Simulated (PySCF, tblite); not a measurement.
**C₃H₆BrGeN: geometry, infrared bands and NMR shifts**

Wanted: the infrared bands and NMR shifts of C₃H₆BrGeN (`C#[C][Ge@]([CH3])([NH2])[Br]`), by calculation.

The runs use tblite 0.8.0 and PySCF 2.14.0, with density-fitted response routines of our own; the level of theory stands in each step. All values are computed, except where a source is named. Atoms count from 0, in the outputs and in this text.

### 1 Starting geometry

12 atoms, charge 0, multiplicity 1; geometry from: force field or distance geometry start.

Bonds of the start (Å): C0–C1 1.22, C1–Ge2 1.88, Ge2–C3 1.95, Ge2–N4 1.86, Ge2–Br5 2.34, C0–H6 1.05, C3–H7 1.11, C3–H8 1.12, C3–H9 1.11, N4–H10 1.05, N4–H11 1.05.

### 2 Geometry optimisation with GFN2-xTB

What the job is given:

```
{"job": {"kind": "relax", "xc": "GFN2-xTB", "basis": "xTB"}, "charge": 0, "multiplicity": 1}
C      2.654100     1.012500     0.544200
C      1.576200     0.599600     0.157700
Ge    -0.082200    -0.068500    -0.422300
C     -1.501400     0.623100     0.719300
N     -0.083900    -1.929600    -0.355400
Br    -0.477100     0.638000    -2.613700
H      3.580900     1.387600     0.872900
H     -1.499100     1.728900     0.694500
H     -1.313800     0.277700     1.770800
H     -2.484700     0.227900     0.384600
H     -1.007700    -2.246800    -0.738800
H      0.640000    -2.251100    -1.039700
```

Command:

```bash
OMP_NUM_THREADS=1 python probes_run.py task.json out
```

The driver reads the jobs from task.json and runs them one after another.

Log:

```text
step      E/eV     max force
  0    -500.03623    2.157
  1    -500.05073    5.225
  2    -500.15378    0.900
  3    -500.17137    0.455
  4    -500.18666    0.419
  5    -500.20226    0.504
  6    -500.21253    0.381
  7    -500.22098    0.184
  8    -500.22491    0.200
  9    -500.22801    0.194
 10    -500.23050    0.160
 11    -500.23246    0.120
 12    -500.23408    0.108
 13    -500.23573    0.128
 14    -500.23764    0.172
 15    -500.23977    0.158
 16    -500.24166    0.116
 17    -500.24290    0.064
 18    -500.24368    0.102
 19    -500.24436    0.115
 20    -500.24498    0.096
 21    -500.24546    0.065
 22    -500.24576    0.054
 23    -500.24598    0.054
 24    -500.24619    0.054
 25    -500.24643    0.054
 26    -500.24672    0.060
 27    -500.24702    0.069
 28    -500.24732    0.076
 29    -500.24764    0.084
 30    -500.24798    0.089
 31    -500.24836    0.088
 32    -500.24876    0.078
 33    -500.24913    0.063
 34    -500.24953    0.060
 35    -500.25003    0.081
 36    -500.25063    0.100
 37    -500.25117    0.089
 38    -500.25149    0.054
 39    -500.25167    0.033
 40    -500.25184    0.042
 41    -500.25208    0.062
 42    -500.25234    0.062
 43    -500.25250    0.033
 44    -500.25255    0.012
 45    -500.25257    0.011
 46    -500.25259    0.017
 47    -500.25262    0.022
 48    -500.25265    0.028
 49    -500.25268    0.012
 50    -500.25269    0.011
 51    -500.25271    0.013
 52    -500.25273    0.020
 53    -500.25275    0.022
 54    -500.25277    0.013
 55    -500.25279    0.012
 56    -500.25281    0.019
 57    -500.25284    0.033
 58    -500.25288    0.038
 59    -500.25291    0.029
 60    -500.25294    0.013
 61    -500.25295    0.010
 62    -500.25296    0.013
 63    -500.25297    0.012
 64    -500.25298    0.011
 65    -500.25299    0.009
```

Along the way: (not every step is listed)

```csv
step,energy from step 0 (eV),largest force (eV/Å)
0,0.0000,2.1565
1,-0.0145,5.2249
2,-0.1175,0.8999
3,-0.1351,0.4552
4,-0.1504,0.4188
5,-0.1660,0.5043
6,-0.1763,0.3811
7,-0.1848,0.1839
8,-0.1887,0.1998
13,-0.1995,0.1278
18,-0.2074,0.1020
23,-0.2097,0.0541
28,-0.2111,0.0764
33,-0.2129,0.0626
38,-0.2153,0.0545
43,-0.2163,0.0326
48,-0.2164,0.0282
53,-0.2165,0.0222
58,-0.2167,0.0376
60,-0.2167,0.0131
61,-0.2167,0.0102
62,-0.2167,0.0132
63,-0.2167,0.0117
64,-0.2167,0.0114
65,-0.2168,0.0086
```

Distances of close pairs at the start and the end, largest changes first:

```csv
bond,before (Å),after (Å),change (Å)
Ge2–N4,1.862,1.810,-0.052
N4–H10,1.049,1.009,-0.040
N4–H11,1.047,1.009,-0.037
C3–H8,1.123,1.085,-0.037
C1–Ge2,1.880,1.912,+0.032
Ge2–C3,1.948,1.974,+0.026
C3–H9,1.111,1.088,-0.024
C3–H7,1.106,1.087,-0.019
```

The next job starts from the end point, and lists it.

### 3 Vibrational analysis with GFN2-xTB

What the job is given:

```
{"job": {"kind": "ir", "xc": "GFN2-xTB", "basis": "xTB"}, "charge": 0, "multiplicity": 1}
C      2.725110     0.964939     0.443299
C      1.634101     0.554794     0.149723
Ge    -0.105415    -0.024894    -0.392630
C     -1.605514     0.609806     0.723173
N     -0.065417    -1.834557    -0.418297
Br    -0.371302     0.858882    -2.537425
H      3.682315     1.309955     0.715669
H     -1.646139     1.695814     0.737472
H     -1.481428     0.250173     1.739708
H     -2.547960     0.234651     0.330790
H     -0.920523    -2.325303    -0.634436
H      0.703369    -2.294944    -0.883073
```

Log:

```text
mode    cm-1     km/mol
  1      74.0      2.57
  2      87.8      0.42
  3      94.9      0.36
  4     122.3      7.41
  5     155.3     11.11
  6     166.1      2.20
  7     184.8     25.35
  8     245.7      0.24
  9     267.7     31.78
 10     286.6     30.56
 11     475.1    277.87
 12     487.6     95.61
 13     572.2     35.58
 14     651.0     64.86
 15     672.5     32.66
 16     674.0     22.10
 17     731.3     55.02
 18     777.4    124.67
 19     798.6     90.82
 20    1317.2      5.15
 21    1444.2      2.71
 22    1447.5      0.99
 23    1483.4     30.49
 24    2186.2     18.69
 25    3009.7     14.08
 26    3021.4     13.28
 27    3034.7     18.89
 28    3343.0      0.70
 29    3435.7      3.64
 30    3462.6      0.02
```

Which atoms move in the most intense modes:

```csv
cm⁻¹,km/mol,atoms
475,277.9,"N4 31 %, H11 19 %, H10 15 %, C0 11 %"
488,95.6,"C0 25 %, C1 22 %, Ge2 14 %, H11 12 %"
572,35.6,"C3 59 %, Ge2 20 %"
651,64.9,"N4 52 %, Ge2 16 %, H10 15 %, H11 14 %"
672,32.7,"H6 83 %, C0 16 %"
731,55.0,"H10 32 %, H11 30 %, H7 11 %"
777,124.7,"H8 46 %, H9 27 %, C3 17 %"
799,90.8,"H7 34 %, H9 20 %, C3 14 %, H11 11 %"
```

### 4 Shielding tensors: PBE0/pcSseg-1

Settings changed since step 3:

```diff
@@ -1,2 +1,2 @@
-{"job": {"kind": "ir", "xc": "GFN2-xTB", "basis": "xTB"}, "charge": 0, "multiplicity": 1}
+{"job": {"kind": "nmr", "xc": "PBE0", "basis": "pcSseg-1"}, "charge": 0, "multiplicity": 1}
 C      2.725110     0.964939     0.443299
```

Method: GIAO PBE0/pcSseg-1 NMR shielding, non-relativistic, gas phase.

Log:

```text
coarse grid: 50240 points
cycle   1  E = -4822.4374077612  dE = -1.362e+00  |g| = 1.233e+00  |ddm| = 3.611e+00
cycle   2  E = -4822.3729690692  dE =  6.444e-02  |g| = 1.223e+00  |ddm| = 1.485e+00
cycle   3  E = -4822.5576195688  dE = -1.847e-01  |g| = 2.234e-01  |ddm| = 1.012e+00
cycle   4  E = -4822.5647209037  dE = -7.101e-03  |g| = 8.094e-02  |ddm| = 2.109e-01
cycle   5  E = -4822.5660028153  dE = -1.282e-03  |g| = 2.791e-02  |ddm| = 7.133e-02
cycle   6  E = -4822.5661504808  dE = -1.477e-04  |g| = 1.166e-02  |ddm| = 2.305e-02
cycle   7  E = -4822.5661831495  dE = -3.267e-05  |g| = 1.233e-03  |ddm| = 8.818e-03
cycle   8  E = -4822.5661833916  dE = -2.420e-07  |g| = 4.458e-04  |ddm| = 1.461e-03
final grid: 102960 points
cycle   9  E = -4822.5661548654  dE = -1.354e-08  |g| = 5.489e-04  |ddm| = 1.556e-03
cycle  10  E = -4822.5661548423  dE =  2.310e-08  |g| = 6.679e-04  |ddm| = 1.356e-03
cycle  11  E = -4822.5661549380  dE = -9.563e-08  |g| = 5.776e-05  |ddm| = 7.211e-04
cycle  12  E = -4822.5661549387  dE = -7.094e-10  |g| = 1.461e-05  |ddm| = 5.385e-05
converged SCF energy = -4822.5661549387

GIAO shielding tensors (ppm)
atom      isotropic    diamagn.    paramagn.     s11        s22        s33       span
  0 C       85.673     259.879    -174.206      0.409      9.693    246.918    246.509
  1 C       97.075     268.887    -171.812     -6.690      3.519    294.397    301.087
  2 Ge    1294.068    2752.242   -1458.174   1169.083   1328.871   1384.250    215.167
  3 C      177.740     251.184     -73.445    163.931    172.557    196.731     32.800
  4 N      224.863     318.411     -93.548    211.243    212.991    250.354     39.111
  5 Br    2466.836    3123.735    -656.899   2165.904   2364.118   2870.486    704.582
  6 H       29.697      33.212      -3.515     24.351     24.423     40.315     15.964
  7 H       30.698      28.578       2.119     25.831     28.293     37.970     12.139
  8 H       30.867      29.297       1.570     25.541     27.454     39.606     14.065
  9 H       30.797      28.582       2.215     26.128     28.359     37.904     11.775
 10 H       30.733      30.402       0.330     23.374     26.759     42.064     18.690
 11 H       30.444      30.084       0.359     23.067     26.327     41.937     18.869
```

Wall time 64 s (1 thread of Arm Neoverse N1, shared host); peak memory 0.8 GiB.

Shifts follow as δ = σ(reference) − σ, with reference shieldings (ppm) from runs at the same level and on the same kind of geometry: 1H TMS 31.72, 13C TMS 186.9, 15N NH3 267.7, 73Ge GeMe4 1331, 79Br HBr 2622. The references are single molecules in the gas phase, so shifts against H2O, NH3, PH3, H3PO4 or CFCl3 are not on the usual liquid scales and can be off by tens of ppm. Atoms listed in one row are averaged.

```csv
atoms,environment,σ (ppm),δ (ppm)
C0,terminal alkyne carbon,85.7,101.3
C1,alkyne carbon,97.1,89.8
C3,methyl carbon bonded to Ge,177.7,9.2
H6,hydrogen on a terminal alkyne carbon,29.70,2.02
"H10, H11",hydrogen on a nitrogen bonded to Ge,30.59,1.13
"H7, H8, H9",hydrogen on a methyl carbon bonded to Ge,30.79,0.93
Ge2,"germanium bonded to 2 C, Br, N",1294,37
N4,"nitrogen bonded to Ge, 2 H",224.9,42.9
Br5,bromine bonded to Ge,2467,155
```

Charges from the same density, by scheme (e):

```csv
atoms,Mulliken,IAO,Hirshfeld,ESP fit
C0,-0.30,-0.18,-0.08,-0.43
C1,-0.17,-0.31,-0.16,0.00
Ge2,1.17,1.02,0.46,0.53
C3,-0.54,-0.68,-0.19,-0.55
N4,-0.66,-0.79,-0.32,-0.89
Br5,-0.40,-0.31,-0.19,-0.24
```

Mayer bond orders: C0–C1 2.70, C1–Ge2 0.77, Ge2–C3 1.03, Ge2–N4 1.00, Ge2–Br5 0.84.

Orbitals, density, ELF and potential are computed afterwards from the orbital file.

Frontier orbitals at PBE0/pcSseg-1, with the share of their density that lies nearest to each atom:

```csv
orbital,energy (eV),lies on
HOMO,-7.54,N4 49 %; Br5 36 %
LUMO,-0.25,"Ge2 23 %; C0, C1 about 20 % each; Br5 20 %"
```

ELF in a plane through or near 8 of the atoms.

Ten even steps from '0' (0.00) to '9' (1.00):
```
0000000000000000000000000000
0000000000000000000000000000
0000000000000000000000000000
0000000000000000000000000000
0000000000000016862000000000
0000000011000028983000000000
0000132344310027974310000000
0004999767651135338994000000
0006999428674258239996000000
0004999226466114768994000000
0000245687583231311220000000
0000003566542245100000000000
0000001233101687531000000000
0000000000005755998100000000
0000000000039995999000000000
0000000000049982586000000000
0000000000006730000000000000
0000000000000000000000000000
0000000000000000000000000000
0000000000000000000000000000
```
The map spans 13.0 Å across and 10.2 Å up, centred on the molecule. Atoms in the plane (x, y in Å): C0 (-2.9, 0.5), C1 (-1.7, 0.2), C3 (1.4, 1.2), N4 (0.5, -1.8), H6 (-3.9, 0.8), H9 (2.4, 0.9), H10 (1.4, -2.1), H11 (-0.2, -2.5).

log10 of the density (e/Å³) in the same plane.

Ten even steps from ' ' (-4.0) to '@' (1.2):
```
                                                        
                                                        
                                ....                    
                          ....::----::..                
            ....::::......::--==++++==--::..            
        ..::----------::::--==++****++==--::            
      ::--====++++++====--==++**####**++==--..          
    ..--++******##****++++++**##@@@@##**++==..          
    ::==++##%%%%%%######******##%%%%####++==::          
    ::--++**##%%@@%%@@############******++--..          
    ..::==++****##########%%%%##**++++==--::            
      ..::--==++++********######**++==::..              
        ..::--========++**##%%%%**++==::..              
            ::::::----==**##%%%%####++--..              
                  ..::==**########**++::..              
                    ::==++******++++==::                
                    ..::========----::                  
                        ..::::....                      
                                                        
                                                        
```
The map spans 13.0 Å across and 10.2 Å up, centred on the molecule. Atoms in the plane (x, y in Å): C0 (-2.9, 0.5), C1 (-1.7, 0.2), C3 (1.4, 1.2), N4 (0.5, -1.8), H6 (-3.9, 0.8), H9 (2.4, 0.9), H10 (1.4, -2.1), H11 (-0.2, -2.5).

On the surface of density 0.002 e/bohr³ the electrostatic potential runs from -1.03 V near N4 to 1.67 V near H10.

### 5 Summary of results

| quantity | value |
| --- | --- |
| strongest single infrared mode (GFN2-xTB) | 475 cm⁻¹, 278 km/mol |
| zero-point energy (GFN2-xTB) | 49.6 kcal/mol |
| 13C shifts against TMS (PBE0/pcSseg-1) | 101.3, 89.8, 9.2 ppm |
| 1H shifts against TMS (PBE0/pcSseg-1, means over atoms taken as alike) | 2.02, 1.13, 0.93 ppm |
| 73Ge shifts against GeMe4 (PBE0/pcSseg-1) | 37 ppm |
| 15N shifts against NH3 (PBE0/pcSseg-1) | 42.9 ppm |
| 79Br shifts against HBr (PBE0/pcSseg-1) | 155 ppm |
| surface potential, least and greatest | -1.03 V and 1.67 V |

**Reading.** The optimisation took 65 steps and gained 0.217 eV; among the close pairs (by a distance rule), Ge2–N4 changed most, from 1.862 to 1.810 Å. No mode is imaginary among the 30: a minimum at this level. The strongest single mode, at 475 cm⁻¹, is spread over several atoms, N4, H11, H10, C0 among them. Unscaled tight-binding wavenumbers are off by several per cent, some by more. Its intensities can rank the bands wrongly. At PBE0/pcSseg-1: The widest tensor belongs to Br5: span 705 ppm, with a paramagnetic part of -657 ppm. Spin-orbit coupling is left out, which matters for shieldings and couplings at and beside the heavy atoms.
